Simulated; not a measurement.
# NaI: the cell at several levels of theory

Cell and atoms of NaI as a honeycomb monolayer are relaxed in turn with PBE, r2SCAN, PBEsol, LDA and HSE06. This is a trial cell built on a prototype, not taken from a measured structure, and it needn't be the compound's ground state.

Program: an electronic-structure code. PAW datasets, plane waves, zero pressure. All values are calculated for a non-magnetic cell, which may be hypothetical.

## 1. The cell

In-plane lattice: a = 4.717 Å, b = 4.717 Å, γ = 120.0°; thickness between the outer nuclei 0.40 Å. Near Na stand 3 I at 2.75 Å; near I stand 3 Na at 2.75 Å.

Coordinates:

```xyz
2
Lattice="4.7168 0.0000 0.0000 -2.3584 4.0849 0.0000 0.0000 0.0000 16.0000" Properties=species:S:1:pos:R:3 pbc="T T F"
Na    0.0000    2.7232    8.0000
I     2.3584    1.3616    8.4000
```
Two periodic directions, a and b.

## 2. Relaxation with PBE

input.yaml reads:

```yaml
crystal:
  lattice:
    - [4.7168019404, 0.0, 0.0]
    - [-2.3584009702, 4.084870305, 0.0]
    - [0.0, 0.0, 16.0]
  atoms:
    - { symbol: Na, position: [0.3333333333, 0.6666666667, 0.5] }
    - { symbol: I, position: [0.6666666667, 0.3333333333, 0.525] }
  periodic: [true, true, false]
kpoints:
  mp_grid: { grid: [6, 6, 1] }
hamiltonian:
  xc: pbe
scf:
  occupations: { method: fermi_dirac, width: 0.02 }
relax:
  f_tol: 0.005
  cell: {}
```

Output:

```text
Warning: crystal.periodic: the lattice vector that does not repeat stood 0.000° off the slab's normal, 16.000 Å along it as the deck builds it. The run solves the slab on a vector along the normal, 24.600 Å long, with every atom where it was (on the deck's vector they left 15.60 Å outside them, and the widest stretch free of ions among them is 0.40 Å). A fractional position that the run reports is one of the run's cell, which starts as this one, and not of the deck's: it goes into a deck with that cell's vectors. The slab on that cell runs as it stands in a deck that lists each atom with its symbol and moment, types crystal.periodic and leaves out crystal.checkpoint, crystal.saddle_side, crystal.structure_sha256, crystal.space_group, crystal.setting, crystal.reduce_to_primitive, crystal.supercell, crystal.defects and each atom's wyckoff. Where those keys changed the vectors of the plane, lay the indices of each lattice_plane and lattice_line anew on these rows. Along the normal they count this vector already. An outside_sphere can name other atoms there (type this run's as sites). In the order of the run's atom list the slab is: crystal.lattice: [[4.7168019404, 0.0, 0.0], [-2.3584009702, 4.084870305, 0.0], [0.0, -0.0, 24.6]]; position: [0.33333333330000003, 0.6666666667000001, 0.3252032520325203]; position: [0.6666666666999999, 0.33333333330000003, 0.34146341463414637];
crystal.periodic: the lattice vector that does not repeat stood 0.000° off the slab's normal, 16.000 Å along it as the deck builds it. The run solves the slab on a vector along the normal, 24.600 Å long, with every atom where it was (on the deck's vector they left 15.60 Å outside them, and the widest stretch free of ions among them is 0.40 Å). A fractional position that the run reports is one of the run's cell, which starts as this one, and not of the deck's: it goes into a deck with that cell's vectors. The slab on that cell runs as it stands in a deck that lists each atom with its symbol and moment, types crystal.periodic and leaves out crystal.checkpoint, crystal.saddle_side, crystal.structure_sha256, crystal.space_group, crystal.setting, crystal.reduce_to_primitive, crystal.supercell, crystal.defects and each atom's wyckoff. Where those keys changed the vectors of the plane, lay the indices of each lattice_plane and lattice_line anew on these rows. Along the normal they count this vector already. An outside_sphere can name other atoms there (type this run's as sites). In the order of the run's atom list the slab is: crystal.lattice: [[4.7168019404, 0.0, 0.0], [-2.3584009702, 4.084870305, 0.0], [0.0, -0.0, 24.6]]; position: [0.33333333330000003, 0.6666666667000001, 0.3252032520325203]; position: [0.6666666666999999, 0.33333333330000003, 0.34146341463414637];
Engine: dft, x86_64-unknown-linux-gnu
Pseudopotentials: kind: paw
Pseudopotential: Na, paw, valence charge 9, recommended cutoff 420 eV (normal), Na.paw
Pseudopotential: I, paw, valence charge 17, recommended cutoff 420 eV (normal), I.paw
Functional definition: PBE
  parameter kappa = 0.804
  parameter beta = 0.06672455060314922
  exchange = pbe_x(kappa = kappa, mu = beta*pi^2/3)
  correlation = pbe_c(beta = beta)
Crystal: 2 atoms, lattice volume = 473.981 Å³
Basis set: ecut = 420 eV, 9173 PW (Γ), exchange–correlation on 64×64×360 points (8 copies of the dense FFT grid, shifted against one another)
Bands: 17, of which v1, the nominal top of the filled ones, is band 13 counted from 1 (12 counted from 0)
Symmetry: 6 space group operations
Space group: P3m1 (ITA 156), of the structure as read, at distance tolerance 7.8e-5 Å
k-points: 7 of 36 (time reversal used)
Non-local potential: Na, projectors of the file, l = 0: 3, l = 1: 2, l = 2: 1
Non-local potential: I, projectors of the file, l = 0: 2, l = 1: 2, l = 2: 2, l = 3: 2
PAW form: soft (Blöchl's): semilocal exchange-correlation on the pseudo side does not see the compensation charge
PAW one-centre angular grid: Na, 110 points (default); XC on 64 Gauss nodes
PAW one-centre angular grid: I, 590 points (default); XC on 64 Gauss nodes
Initial density: superposition of atomic densities (neutral atoms: chi_scale 0, normalization atom), corrected by the library's trained network
Initial wavefunctions: pseudopotential atomic-orbital guess
Functional: x = pbe(κ = 0.804, μ = 0.2195149727645171), c = pbe(β = 0.06672455060314922)
SCF iter   1: F=—  HF=-9001.299343 eV  |F-HF|=—  |Δ(HF+E_count)|=         —  Δρ=3.61e-4  dr2=2.88e-3  ethr=1.77e-3  ⟨swp⟩=9.9  Hψ=814  notcnv=0
preconditioner: auto → Resta (q_TF=auto, 1.682 Å⁻¹)  ε∞=1.3  [insulator: Δε(μ)=4.441 eV  Ē_g=9.429 eV  σ=0.020 eV  W_gap=1.00  n_scr=42 (ndim 8)  ℏωp=4.8 eV  f_vac=0.818  D(μ)=0.00/eV (n_scr^D=0)  ε∞_Penn≈1.3  vacuum switching on, ρ_ref=6.4e-3 e/Å³]
SCF iter   2: F=—  HF=-9001.299831 eV  |F-HF|=—  |Δ(HF+E_count)|=   4.88e-4  Δρ=1.94e-4  dr2=3.52e-4  ethr=1.11e-5  ⟨swp⟩=5.1  Hψ=413  notcnv=0
SCF iter   3: F=—  HF=-9001.300715 eV  |F-HF|=—  |Δ(HF+E_count)|=   8.84e-4  Δρ=8.40e-5  dr2=7.00e-5  ethr=1.35e-6  ⟨swp⟩=4.3  Hψ=277  notcnv=0
SCF iter   4: F=—  HF=-9001.301452 eV  |F-HF|=—  |Δ(HF+E_count)|=   7.37e-4  Δρ=3.04e-5  dr2=7.26e-6  ethr=2.69e-7  ⟨swp⟩=4.3  Hψ=264  notcnv=0
SCF iter   5: F=—  HF=-9001.301480 eV  |F-HF|=—  |Δ(HF+E_count)|=   2.84e-5  Δρ=6.48e-6  dr2=4.78e-7  ethr=2.79e-8  ⟨swp⟩=4.0  Hψ=264  notcnv=0
SCF iter   6: F=-9001.301480 eV  HF=-9001.301480 eV  |F-HF|=2.95e-8  |Δ(HF+E_count)|=   3.45e-8  Δρ=1.60e-6  dr2=1.34e-8  ethr=3.85e-10  ⟨swp⟩=6.7  Hψ=460  notcnv=0
SCF 1 converged in 6 iterations: F = -9001.301480 eV  dr2 = 1.34e-8
relax step   1: F+E_penalty+E_count = -9001.30148040 eV  Δ(F+E_penalty+E_count) = +0.000e0 eV  max|allowed force component| = 1.612e-1 eV/Å  Δτ_max = 0.0000 Å  P = +2.536 N/m  Ω = 473.981 Å³  fix = [c, alpha, beta]  reactions: c +0.000 N/m  (6 SCF iters, dr2 threshold 1.00e-7 eV, accepted)
Crystal: 2 atoms, lattice volume = 506.518 Å³
Basis set: ecut = 420 eV, 9941 PW (Γ), exchange–correlation on 64×64×360 points (8 copies of the dense FFT grid, shifted against one another)
Initial density: handed on by an earlier stage of this run
Initial wavefunctions: those handed on with the density
iter 1 solved again at ethr=2.42e-5 eV; its pass at ethr=3.10e-3 eV (dr2=6.30e-3 eV) is discarded
SCF iter   1: F=—  HF=-9001.461333 eV  |F-HF|=—  |Δ(HF+E_count)|=         —  Δρ=5.70e-4  dr2=6.28e-3  ethr=2.42e-5  ⟨swp⟩=2.9  Hψ=1001  notcnv=0
preconditioner: auto → Resta (q_TF=auto, 1.663 Å⁻¹)  ε∞=1.3  [insulator: Δε(μ)=4.227 eV  Ē_g=9.242 eV  σ=0.020 eV  W_gap=1.00  n_scr=42 (ndim 8)  ℏωp=4.7 eV  f_vac=0.819  D(μ)=0.00/eV (n_scr^D=0)  ε∞_Penn≈1.3  vacuum switching on, ρ_ref=6.2e-3 e/Å³]
SCF iter   2: F=—  HF=-9001.459846 eV  |F-HF|=—  |Δ(HF+E_count)|=   1.49e-3  Δρ=2.94e-4  dr2=9.30e-4  ethr=2.42e-5  ⟨swp⟩=4.4  Hψ=272  notcnv=0
SCF iter   3: F=—  HF=-9001.459683 eV  |F-HF|=—  |Δ(HF+E_count)|=   1.63e-4  Δρ=1.19e-4  dr2=1.40e-4  ethr=3.58e-6  ⟨swp⟩=3.3  Hψ=251  notcnv=0
SCF iter   4: F=—  HF=-9001.459947 eV  |F-HF|=—  |Δ(HF+E_count)|=   2.63e-4  Δρ=5.13e-5  dr2=2.89e-5  ethr=5.38e-7  ⟨swp⟩=2.0  Hψ=152  notcnv=0
SCF iter   5: F=—  HF=-9001.459949 eV  |F-HF|=—  |Δ(HF+E_count)|=   2.70e-6  Δρ=1.42e-5  dr2=1.49e-6  ethr=1.11e-7  ⟨swp⟩=2.0  Hψ=151  notcnv=0
SCF iter   6: F=-9001.459950 eV  HF=-9001.459950 eV  |F-HF|=3.60e-8  |Δ(HF+E_count)|=   1.04e-6  Δρ=1.90e-6  dr2=4.58e-8  ethr=7.69e-10  ⟨swp⟩=6.0  Hψ=487  notcnv=0
SCF 2 converged in 6 iterations: F = -9001.459950 eV  dr2 = 4.58e-8
relax step   2: F+E_penalty+E_count = -9001.45995048 eV  Δ(F+E_penalty+E_count) = -1.585e-1 eV  max|allowed force component| = 1.012e-2 eV/Å  Δτ_max = 0.0414 Å  P = +1.228 N/m  Ω = 506.518 Å³  energy of the carried Pulay correction = -3.109e-4 eV  fix = [c, alpha, beta]  reactions: c +0.000 N/m  (6 SCF iters, dr2 threshold 2.00e-7 eV, accepted)
Crystal: 2 atoms, lattice volume = 542.368 Å³
Basis set: ecut = 420 eV, 10673 PW (Γ), exchange–correlation on 64×64×360 points (8 copies of the dense FFT grid, shifted against one another)
iter 1 solved again at ethr=1.28e-5 eV; its pass at ethr=3.10e-3 eV (dr2=3.33e-3 eV) is discarded
SCF iter   1: F=—  HF=-9001.534173 eV  |F-HF|=—  |Δ(HF+E_count)|=         —  Δρ=4.19e-4  dr2=3.37e-3  ethr=1.28e-5  ⟨swp⟩=3.6  Hψ=997  notcnv=0
preconditioner: auto → Resta (q_TF=auto, 1.644 Å⁻¹)  ε∞=1.2  [insulator: Δε(μ)=4.104 eV  Ē_g=9.080 eV  σ=0.020 eV  W_gap=1.00  n_scr=54 (ndim 8)  ℏωp=4.5 eV  f_vac=0.822  D(μ)=0.00/eV (n_scr^D=0)  ε∞_Penn≈1.2  vacuum switching on, ρ_ref=6.0e-3 e/Å³]
SCF iter   2: F=—  HF=-9001.533473 eV  |F-HF|=—  |Δ(HF+E_count)|=   7.01e-4  Δρ=1.96e-4  dr2=5.52e-4  ethr=1.28e-5  ⟨swp⟩=3.3  Hψ=197  notcnv=0
SCF iter   3: F=—  HF=-9001.533438 eV  |F-HF|=—  |Δ(HF+E_count)|=   3.48e-5  Δρ=6.03e-5  dr2=6.98e-5  ethr=2.12e-6  ⟨swp⟩=3.0  Hψ=195  notcnv=0
SCF iter   4: F=—  HF=-9001.533647 eV  |F-HF|=—  |Δ(HF+E_count)|=   2.09e-4  Δρ=2.79e-5  dr2=8.95e-6  ethr=2.68e-7  ⟨swp⟩=3.1  Hψ=226  notcnv=0
SCF iter   5: F=—  HF=-9001.533646 eV  |F-HF|=—  |Δ(HF+E_count)|=   2.70e-7  Δρ=7.77e-6  dr2=3.27e-7  ethr=3.44e-8  ⟨swp⟩=3.0  Hψ=184  notcnv=0
SCF iter   6: F=-9001.533647 eV  HF=-9001.533647 eV  |F-HF|=9.30e-8  |Δ(HF+E_count)|=   6.64e-7  Δρ=1.44e-6  dr2=1.04e-8  ethr=7.69e-10  ⟨swp⟩=5.3  Hψ=408  notcnv=0
SCF 3 converged in 6 iterations: F = -9001.533647 eV  dr2 = 1.04e-8
relax step   3: F+E_penalty+E_count = -9001.53364700 eV  Δ(F+E_penalty+E_count) = -7.370e-2 eV  max|allowed force component| = 8.866e-2 eV/Å  Δτ_max = 0.0188 Å  P = +0.412 N/m  Ω = 542.368 Å³  energy of the carried Pulay correction = -6.305e-4 eV  fix = [c, alpha, beta]  reactions: c +0.000 N/m  (6 SCF iters, dr2 threshold 2.00e-7 eV, accepted)
Crystal: 2 atoms, lattice volume = 576.227 Å³
Basis set: ecut = 420 eV, 11249 PW (Γ), exchange–correlation on 64×64×360 points (8 copies of the dense FFT grid, shifted against one another)
iter 1 solved again at ethr=2.19e-4 eV; its pass at ethr=3.10e-3 eV (dr2=5.71e-2 eV) is discarded
SCF iter   1: F=—  HF=-9001.581601 eV  |F-HF|=—  |Δ(HF+E_count)|=         —  Δρ=1.16e-3  dr2=5.68e-2  ethr=2.19e-4  ⟨swp⟩=2.1  Hψ=994  notcnv=0
preconditioner: auto → Resta (q_TF=auto, 1.628 Å⁻¹)  ε∞=1.2  [insulator: Δε(μ)=4.122 eV  Ē_g=9.080 eV  σ=0.020 eV  W_gap=1.00  n_scr=54 (ndim 8)  ℏωp=4.4 eV  f_vac=0.824  D(μ)=0.00/eV (n_scr^D=0)  ε∞_Penn≈1.2  vacuum switching on, ρ_ref=6.0e-3 e/Å³]
SCF iter   2: F=—  HF=-9001.572558 eV  |F-HF|=—  |Δ(HF+E_count)|=   9.04e-3  Δρ=7.66e-4  dr2=7.13e-3  ethr=2.18e-4  ⟨swp⟩=5.3  Hψ=289  notcnv=0
SCF iter   3: F=—  HF=-9001.572769 eV  |F-HF|=—  |Δ(HF+E_count)|=   2.11e-4  Δρ=2.86e-4  dr2=1.20e-3  ethr=2.74e-5  ⟨swp⟩=5.0  Hψ=301  notcnv=0
SCF iter   4: F=—  HF=-9001.573181 eV  |F-HF|=—  |Δ(HF+E_count)|=   4.12e-4  Δρ=1.18e-4  dr2=2.37e-4  ethr=4.61e-6  ⟨swp⟩=3.7  Hψ=214  notcnv=0
SCF iter   5: F=—  HF=-9001.573177 eV  |F-HF|=—  |Δ(HF+E_count)|=   3.83e-6  Δρ=2.63e-5  dr2=8.03e-6  ethr=9.13e-7  ⟨swp⟩=3.0  Hψ=183  notcnv=0
SCF iter   6: F=—  HF=-9001.573299 eV  |F-HF|=—  |Δ(HF+E_count)|=   1.22e-4  Δρ=6.16e-6  dr2=4.78e-7  ethr=3.09e-8  ⟨swp⟩=3.0  Hψ=218  notcnv=0
SCF iter   7: F=-9001.573299 eV  HF=-9001.573299 eV  |F-HF|=8.44e-9  |Δ(HF+E_count)|=   6.96e-9  Δρ=1.42e-6  dr2=1.56e-8  ethr=7.69e-10  ⟨swp⟩=5.4  Hψ=443  notcnv=0
SCF 4 converged in 7 iterations: F = -9001.573299 eV  dr2 = 1.56e-8
relax step   4: F+E_penalty+E_count = -9001.57329929 eV  Δ(F+E_penalty+E_count) = -3.965e-2 eV  max|allowed force component| = 2.028e-2 eV/Å  Δτ_max = 0.1872 Å  P = -0.021 N/m  Ω = 576.227 Å³  energy of the carried Pulay correction = -9.126e-4 eV  fix = [c, alpha, beta]  reactions: c -0.000 N/m  (7 SCF iters, dr2 threshold 2.00e-7 eV, accepted)
Crystal: 2 atoms, lattice volume = 575.089 Å³
Basis set: ecut = 420 eV, 11237 PW (Γ), exchange–correlation on 64×64×360 points (8 copies of the dense FFT grid, shifted against one another)
iter 1 solved again at ethr=6.58e-6 eV; its pass at ethr=3.10e-3 eV (dr2=1.71e-3 eV) is discarded
SCF iter   1: F=—  HF=-9001.574318 eV  |F-HF|=—  |Δ(HF+E_count)|=         —  Δρ=1.67e-4  dr2=1.52e-3  ethr=6.58e-6  ⟨swp⟩=2.3  Hψ=769  notcnv=0
preconditioner: auto → Resta (q_TF=auto, 1.628 Å⁻¹)  ε∞=1.2  [insulator: Δε(μ)=4.085 eV  Ē_g=9.160 eV  σ=0.020 eV  W_gap=1.00  n_scr=54 (ndim 8)  ℏωp=4.4 eV  f_vac=0.823  D(μ)=0.00/eV (n_scr^D=0)  ε∞_Penn≈1.2  vacuum switching on, ρ_ref=6.1e-3 e/Å³]
SCF iter   2: F=—  HF=-9001.574016 eV  |F-HF|=—  |Δ(HF+E_count)|=   3.01e-4  Δρ=1.32e-4  dr2=1.97e-4  ethr=5.83e-6  ⟨swp⟩=4.1  Hψ=225  notcnv=0
SCF iter   3: F=—  HF=-9001.573930 eV  |F-HF|=—  |Δ(HF+E_count)|=   8.68e-5  Δρ=4.63e-5  dr2=2.67e-5  ethr=7.59e-7  ⟨swp⟩=4.0  Hψ=251  notcnv=0
SCF iter   4: F=—  HF=-9001.573788 eV  |F-HF|=—  |Δ(HF+E_count)|=   1.41e-4  Δρ=1.44e-5  dr2=2.37e-6  ethr=1.03e-7  ⟨swp⟩=2.0  Hψ=140  notcnv=0
SCF iter   5: F=—  HF=-9001.574033 eV  |F-HF|=—  |Δ(HF+E_count)|=   2.45e-4  Δρ=4.24e-6  dr2=7.17e-8  ethr=9.13e-9  ⟨swp⟩=2.0  Hψ=150  notcnv=0
SCF iter   6: F=-9001.574033 eV  HF=-9001.574033 eV  |F-HF|=8.95e-10  |Δ(HF+E_count)|=   5.58e-8  Δρ=6.74e-7  dr2=1.48e-9  ethr=9.89e-11  ⟨swp⟩=5.9  Hψ=433  notcnv=0
SCF 5 converged in 6 iterations: F = -9001.574033 eV  dr2 = 1.48e-9
relax step   5: F+E_penalty+E_count = -9001.57403303 eV  Δ(F+E_penalty+E_count) = -7.337e-4 eV  max|allowed force component| = 2.422e-3 eV/Å  Δτ_max = 0.0311 Å  P = +0.003 N/m  Ω = 575.089 Å³  energy of the carried Pulay correction = -9.034e-4 eV  fix = [c, alpha, beta]  reactions: c +0.000 N/m  (6 SCF iters, dr2 threshold 2.57e-8 eV, accepted)
Basis set: ecut = 420 eV, 11237 PW (Γ), exchange–correlation on 72×72×360 points (8 copies of the dense FFT grid, shifted against one another)
Initial wavefunctions: pseudopotential atomic-orbital guess (no wavefunctions were taken with the density)
iter 1 solved again at ethr=6.52e-7 eV; its pass at ethr=3.10e-3 eV (dr2=1.70e-4 eV) is discarded
SCF iter   1: F=—  HF=-9001.539440 eV  |F-HF|=—  |Δ(HF+E_count)|=         —  Δρ=5.46e-4  dr2=1.68e-4  ethr=6.52e-7  ⟨swp⟩=4.3  Hψ=1166  notcnv=0
preconditioner: auto → Resta (q_TF=auto, 1.628 Å⁻¹)  ε∞=1.2  [insulator: Δε(μ)=3.991 eV  Ē_g=9.008 eV  σ=0.020 eV  W_gap=1.00  n_scr=54 (ndim 8)  ℏωp=4.4 eV  f_vac=0.823  D(μ)=0.00/eV (n_scr^D=0)  ε∞_Penn≈1.2  vacuum switching on, ρ_ref=5.9e-3 e/Å³]
SCF iter   2: F=—  HF=-9001.563012 eV  |F-HF|=—  |Δ(HF+E_count)|=   2.36e-2  Δρ=2.74e-4  dr2=4.63e-5  ethr=6.45e-7  ⟨swp⟩=3.9  Hψ=255  notcnv=0
SCF iter   3: F=—  HF=-9001.569589 eV  |F-HF|=—  |Δ(HF+E_count)|=   6.58e-3  Δρ=1.84e-4  dr2=1.88e-5  ethr=1.78e-7  ⟨swp⟩=2.0  Hψ=175  notcnv=0
SCF iter   4: F=—  HF=-9001.576441 eV  |F-HF|=—  |Δ(HF+E_count)|=   6.85e-3  Δρ=3.10e-5  dr2=8.79e-7  ethr=7.24e-8  ⟨swp⟩=4.0  Hψ=278  notcnv=0
SCF iter   5: F=—  HF=-9001.576837 eV  |F-HF|=—  |Δ(HF+E_count)|=   3.96e-4  Δρ=2.00e-6  dr2=1.56e-8  ethr=3.38e-9  ⟨swp⟩=3.3  Hψ=224  notcnv=0
SCF iter   6: F=—  HF=-9001.576848 eV  |F-HF|=—  |Δ(HF+E_count)|=   1.11e-5  Δρ=5.33e-7  dr2=2.35e-9  ethr=6.00e-11  ⟨swp⟩=2.3  Hψ=230  notcnv=0
SCF iter   7: F=—  HF=-9001.576848 eV  |F-HF|=—  |Δ(HF+E_count)|=   7.25e-8  Δρ=2.20e-7  dr2=8.17e-10  ethr=9.03e-12  ⟨swp⟩=2.9  Hψ=230  notcnv=0
SCF iter   8: F=—  HF=-9001.576848 eV  |F-HF|=—  |Δ(HF+E_count)|=   1.37e-9  Δρ=9.07e-8  dr2=1.09e-10  ethr=3.14e-12  ⟨swp⟩=2.4  Hψ=197  notcnv=0
iter 9 met the thresholds in force, and the SCF goes on: an eigenvalue changes by 1.24 meV, over its tolerance of 1.00 meV (output.eigenvalues, Limitations)
SCF iter   9: F=-9001.576848 eV  HF=-9001.576848 eV  |F-HF|=4.31e-10  |Δ(HF+E_count)|=   6.67e-9  Δρ=1.17e-8  dr2=1.00e-12  ethr=1.00e-12  ⟨swp⟩=11.4  Hψ=711  notcnv=0
iter 10 met the thresholds in force, and the SCF goes on: an eigenvalue changes by 1.32 meV, over its tolerance of 1.00 meV (output.eigenvalues, Limitations)
SCF iter  10: F=-9001.576848 eV  HF=-9001.576848 eV  |F-HF|=6.24e-10  |Δ(HF+E_count)|=  1.93e-10  Δρ=6.81e-9  dr2=5.87e-13  ethr=1.00e-12  ⟨swp⟩=5.0  Hψ=480  notcnv=0
Mixer restart at iter 10: flushing history
SCF iter  11: F=-9001.576848 eV  HF=-9001.576848 eV  |F-HF|=7.28e-12  |Δ(HF+E_count)|=  6.28e-10  Δρ=5.93e-9  dr2=4.74e-13  ethr=1.00e-12  ⟨swp⟩=5.0  Hψ=479  notcnv=0
SCF 6 converged in 11 iterations: F = -9001.576848 eV  dr2 = 4.74e-13
relax step   6: F+E_penalty+E_count = -9001.57684792 eV  Δ(F+E_penalty+E_count) = -2.815e-3 eV  max|allowed force component| = 2.414e-3 eV/Å  Δτ_max = 0.0000 Å  P = +0.044 N/m  Ω = 575.089 Å³  fix = [c, alpha, beta]  reactions: c +0.000 N/m  stress off target by 4.40e-2 N/m on what of the cell is left free  SCF on the basis re-selected at this cell (its energy is not comparable with the rows above)  (11 SCF iters)
basis re-selected at this cell: Δ(F+E_penalty+E_count) = -2.815e-3 eV, ΔP = +0.041 N/m vs the last step (what re-selecting the basis moved, of the pressure what is left beyond the Pulay correction that the steps carried, after the strain that the cell walked since its last selection, with what the two solves' SCF thresholds leave and, on support functions, any second-order correction that the steps lacked; it is no measure of the basis error at this ecutwfc). The dense FFT grid was sized anew with the basis: this SCF ran on 36×36×180 points, the steps before it on 32×32×180, so part of this shift can come from that change (see relax.cell in the input reference). This SCF's stress stands 4.40e-2 N/m from its target on what of the cell is left free (relax.cell.stress_2d_tol is 5.00e-2 N/m) and its largest allowed force component is 2.41e-3 eV/Å (relax.f_tol is 5.00e-3 eV/Å): within both
SCF converged after 11 iterations
an eigenvalue changed by more than its tolerance at an iteration that met the thresholds in force, so the SCF went on 2 times, its first undamped step at iteration 10: the last check found none over its tolerance
Free energy (F): -9001.576848 eV
Harris-Foulkes:  -9001.576848 eV  (|F-HF|=7.28e-12)
Internal energy: -9001.576848 eV  (E = F + TS)
E sigma→0 (E₀):  -9001.576848 eV
Fermi energy:    -4.066413 eV
--- Per-component energies (eV) ---
  E_band       = -843.208071
  E_kinetic    = 309.287245
  E_local      = -18097.651455  (includes V_loc(G=0)·N_el)
  E_nonlocal   = 25.149224
  E_hartree    = 8778.336319
  E_xc         = -166.815497
  E_vxc        = -178.337677  (∫ρ·V_xc dr)
  E_paw        = -5080.506837  (= ΣΔE_a)
  E_vpaw       = -458.328057  (= ΣTr[D̂ρ^β])
  E_aug_tail   = -0.000039  (compensation charges beyond the density's cutoff)
  E_ewald      = 5230.624193
  E_smearing   = -0.000000  (= −TS)
  E_closure    = -0.000000  (closes the sum)
  Σ components = -9001.576848   (vs F -9001.576848, Δ=0.00e0)
--- Forces (eV/Å), atoms counted from 1 ---
  atom   1  Na    -0.00000000     0.00000000     0.00241409
  atom   2  I      0.00000000    -0.00000000    -0.00241407
  max |Σ_I F_I| component: 2.96e-8 eV/Å
--- 2D stress c σ (N/m, compression-positive) ---
        0.043999       0.000000      -0.000000
        0.000000       0.043999      -0.000000
       -0.000000      -0.000000       0.000000
  P = ½ c Tr σ = 0.0440 N/m
--- Band table (eV; the first three rows and the last of 7) ---
  k-point 0: bands = ["-56.6145", "-48.7213", "-48.7213", "-48.6816", "-48.6816", "-48.6709", "-28.5618", "-28.5161", "-28.5161", "-16.3847", "-6.3241", "-6.3197", "-6.3197", "-2.0441", "-0.3781 (-0.3831°)", "-0.0522", "0.6183"]
  k-point 1: bands = ["-56.6145", "-48.7213", "-48.7213", "-48.6816", "-48.6816", "-48.6709", "-28.5618", "-28.5166", "-28.5162", "-16.3670", "-6.5585", "-6.3595", "-6.2826", "-1.6179 (-1.6179°)", "-0.2796 (-0.2822°)", "0.1931", "0.7491"]
  k-point 2: bands = ["-56.6145", "-48.7213", "-48.7213", "-48.6816", "-48.6816", "-48.6709", "-28.5617", "-28.5176", "-28.5164", "-16.3311", "-6.9542", "-6.4357", "-6.1958", "-0.8562 (-0.8562°)", "-0.1304 (-0.1306°)", "0.4591", "1.1021"]
  k-point 6: bands = ["-56.6145", "-48.7213", "-48.7212", "-48.6816", "-48.6816", "-48.6709", "-28.5617", "-28.5181", "-28.5169", "-16.3038", "-6.9504", "-6.8110", "-6.1279", "0.2359", "0.4233", "0.7832", "0.8768"]
  ° read free of the cell's end (the report's vacuum.weakly_bound_levels)
--- Relaxed structure (5 steps of the walk, 5 accepted, 1 SCFs on fresh bases) ---
  F+E_penalty+E_count = -9001.57684792 eV   max|allowed force component| = 2.414e-3 eV/Å   (the final SCF, on the basis selected at the relaxed cell)
  cell:  # Å, volume = 575.0891 Å³
    - [5.195587957502835, 3.543728400400486e-17, 8.919893492668027e-130]
    - [-2.5977939787514175, 4.499511158793959, 6.870256967584453e-129]
    - [4.652079580453826e-129, 4.4060099087631644e-128, 24.6]
  atoms:
    - { symbol: Na, position: [0.33333333333333326, 0.6666666666666667, 0.3331577240079798] }
    - { symbol: I, position: [0.6666666666666665, 0.33333333333333337, 0.33350894265868675] }
```

Wall time 7.6 s (1 × NVIDIA H100 80GB HBM3 with 2 threads of AMD EPYC 7R13 (Zen 3), shared host); peak host memory 1.4 GiB.

Step by step:

```tsv
step	energy change (meV/atom)	largest force (eV/Å)	area (Å²/atom)
1	0.0	0.1612	9.634
2	-79.2	0.0101	10.295
3	-116.1	0.0887	11.024
4	-135.9	0.0203	11.712
5	-136.3	0.0024	11.689
6	-137.7	0.0024	11.689
```

The table lists every geometry solved, with passes on a fresh basis, whose energies don't compare exactly with the rows above.

```
                       before   after    change
                a (Å)   4.717   5.196  +10.15 %
       area (Å²/atom)   9.634  11.689  +21.33 %
shortest distance (Å)   2.752   3.000   +8.98 %
        thickness (Å)   0.400   0.009  -0.391 Å
```

(Part 1 of 2 ends here.)
